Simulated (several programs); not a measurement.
**What each method gives for Al₃GaSb₄ (ordering on zincblende)**

Al₃GaSb₄ as one 8-atom ordering (I-42m) on the zincblende lattice, relaxed with r2SCAN in the unnamed code, was computed with several methods. The symmetry is I-42m (No. 121, tetragonal); a = 6.167 Å, c = 12.334 Å in the conventional setting, 29.32 Å³ an atom. Around Al lie 4 Sb at 2.67 Å; around Sb lie 1 Ga at 2.66 Å and 3 Al at 2.67–2.68 Å; around Al lie 4 Sb at 2.68 Å; around Ga lie 4 Sb at 2.66 Å. The calculation is spin-unpolarised, and the structure need not be a phase that has been made.

```cif
data_structure
_symmetry_space_group_name_H-M 'I-42m'
_symmetry_Int_Tables_number 121
_cell_length_a 6.1674
_cell_length_b 6.1674
_cell_length_c 12.3343
_cell_angle_alpha 90.000
_cell_angle_beta 90.000
_cell_angle_gamma 90.000
_cell_volume 469.15
loop_
_atom_site_label
_atom_site_type_symbol
_atom_site_symmetry_multiplicity
_atom_site_Wyckoff_symbol
_atom_site_fract_x
_atom_site_fract_y
_atom_site_fract_z
_atom_site_occupancy
Al1 Al 4 d 0.00000 0.50000 0.25000 1
Sb1 Sb 8 i 0.25095 0.74905 0.37526 1
Al2 Al 2 b 0.50000 0.50000 0.00000 1
Ga1 Ga 2 a 0.00000 0.00000 0.00000 1
```

Gaps and times are for a single point on this cell; volume and bulk modulus come from each method's own relaxation or energy curve at fixed shape, which is too stiff where a cell has free coordinates or axes. Times are rough, from shared hosts (Arm Neoverse V1; Arm Neoverse V2), and each method has its own mesh and cell size. A dagger marks a closed or tiny gap in a crystal that DFT finds insulating: a failure of the method or a wrong SCF state. A double dagger marks a value from a curve with shape and coordinates held. PM7 (MOPAC): levels, charges or heat of formation failed a check of plausibility, so no values are given. PM6 (MOPAC), PM7 (MOPAC), GFN1-xTB (tblite), GFN2-xTB (tblite) treat a cluster of cells at its zone centre, which samples few k points: where these miss a band edge, the gap comes out too large for that reason alone. Gaps from k meshes are read at a limited set of points (mesh, symmetry points, PBE's band edges), so each method's own least gap may be somewhat smaller. xTB and the PM methods were fitted mostly to molecules, and can miss a solid's gap by electronvolts. Minimal bases can be far off for gaps. Times of the plane-wave rungs are withheld (a dash), since they come from other jobs, hosts and meshes; the meshes of hybrids and Hartree-Fock don't converge their gaps to the digits shown. GLLB-SC's gap includes the derivative discontinuity. d marks a direct gap, i an indirect one (no mark: not told apart), a dash a value that wasn't computed or didn't pass its checks.

| method | kind | gap (eV) | own volume (Å³/atom) | bulk modulus (GPa) | atoms computed | processor time |
| --- | --- | --- | --- | --- | --- | --- |
| light PBE (260 eV, its own mesh) | light plane-wave | 0.75 i | – | – | 8 | 4.7 s |
| GFN1-xTB (tblite) | tight binding | 0.00† | 27.00‡ | 68‡ | cluster | – |
| PM6 (MOPAC) | semi-empirical | 5.66 | – | – | cluster | – |
| GFN2-xTB (tblite) | tight binding | 1.47 | – | – | cluster | – |
| PBE/SZV (CP2K) | small basis | 1.31 d | 30.38‡ | 53‡ | 8 | – |
| PBE | semilocal | 0.81 i | 30.09 | 48‡ | 8 | – |
| PM7 (MOPAC) | semi-empirical | – | – | – | cluster | – |
| PBE/DZVP (CP2K) | small basis | 0.81 i | 30.27‡ | 47‡ | 8 | – |
| r2SCAN | semilocal | 1.13 i | 29.32 | 55‡ | 8 | – |
| GLLB-SC (GPAW) | model potential | 1.43 | – | – | 8 | – |
| PBE+SOC | semilocal | 0.60 i | – | – | 8 | – |
| HSE06 | hybrid | 1.43 i | – | – | 8 | – |
| PBE0 | hybrid | 2.02 i | – | – | 8 | – |

Against HSE06 (1.43 eV) and with closed or daggered gaps left aside, the nearest gap at the points sampled is that of GLLB-SC (GPAW) (0.00 eV) and the farthest that of PM6 (MOPAC) (+4.23 eV). HSE06 is only a yardstick of convenience, and nearness to it can be luck.

Volumes against r2SCAN's: PBE +2.6 %.

Only the rows marked +SOC include spin-orbit coupling.
